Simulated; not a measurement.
# EuZn2Sb2: the cost of one run

Method: DFT PBE, scalar-relativistic, plane waves, PAW.

3 further runs of the same task are left out: 3 that didn't finish. Runs told in other sessions of the task aren't counted.

### 1 The system as given

Symmetry: P-3m1, No. 164, trigonal system. The conventional cell has a = 4.557 Å, b = 4.557 Å, c = 7.448 Å, α = 90.00°, β = 90.00°, γ = 120.00°. Around Eu (site symmetry -3m) lie 6 Sb at 3.28 Å and 6 Zn at 3.76 Å. Sb (site symmetry 3m) has 4 Zn at 2.73 to 2.81 Å and 3 Eu at 3.28 Å in its first shell of neighbours. Zn (site symmetry 3m) is surrounded by 4 Sb at 2.73 to 2.81 Å.

Coordinates:

```cif
data_structure
_symmetry_space_group_name_H-M 'P-3m1'
_symmetry_Int_Tables_number 164
_cell_length_a 4.5574
_cell_length_b 4.5574
_cell_length_c 7.4476
_cell_angle_alpha 90.000
_cell_angle_beta 90.000
_cell_angle_gamma 120.000
_cell_volume 133.96
loop_
_atom_site_label
_atom_site_type_symbol
_atom_site_symmetry_multiplicity
_atom_site_Wyckoff_symbol
_atom_site_fract_x
_atom_site_fract_y
_atom_site_fract_z
_atom_site_occupancy
Eu1 Eu 1 a 0.00000 0.00000 0.00000 1
Sb1 Sb 2 d 0.66667 0.33333 0.73645 1
Zn1 Zn 2 d 0.66667 0.33333 0.35981 1
```

This cell comes from an earlier session at PBE: 26.793 Å³/atom at 0.01 GPa, on a 8×8×4 mesh.

The changes: atom 5 (Zn) moved 0.12 Å along z; atom 1 (Eu) moved 0.08 Å along z; strain e3 = +0.01, atoms carried along; strain e4 = -0.02, atoms carried along; all atoms moved at random (σ = 0.15 Å), cell strained at random (1 %).

### 2 Atom 5 (Zn) moved 0.12 Å along z

Contents of input.yaml:

```yaml
crystal:
  lattice:
    - [4.5574239743, 0.0, 0.0]
    - [-2.2787119872, 3.9468449375, 0.0]
    - [0.0, 0.0, 7.4475626523]
  atoms:
    - { symbol: Eu, position: [0.0, 0.0, 0.0], spin: 7.51 }
    - { symbol: Sb, position: [0.6666666667, 0.3333333333, 0.7364469627] }
    - { symbol: Sb, position: [0.3333333333, 0.6666666667, 0.2635530373] }
    - { symbol: Zn, position: [0.6666666667, 0.3333333333, 0.3598080325] }
    - { symbol: Zn, position: [0.3333333333, 0.6666666667, 0.6563046215] }
basis:
  ecutwfc: 420
  ecutrho_ratio: 4
kpoints:
  mp_grid: { grid: [8, 8, 4] }
hamiltonian:
  xc: pbe
scf:
  occupations: { method: gaussian, width: 0.05 }
  lower_state_search: "off"
output:
  forces: true
  stress: true
  eigenvalues: true
  populations: true
  write_density: true
  write_potential: true
  elf: true
  volumetric_format: npy
magnetization:
  spin_polarized: true
checkpoint:
  read: start.run
  write: ck
  compress: false
  write_wavefunctions: false
  write_every: 100000
```

start.run holds the converged state of the cell before the atoms were moved.

The run is started by

```console
$ dft run input.yaml --threads 4 --pin off --max-ram 7168MiB --backend cpu --events-out ev --progress --plain --runs-dir out
```

What time and memory should one allow on 4 threads of Arm Neoverse V2, shared host?

About 19 s, with a peak of 0.68 GiB.
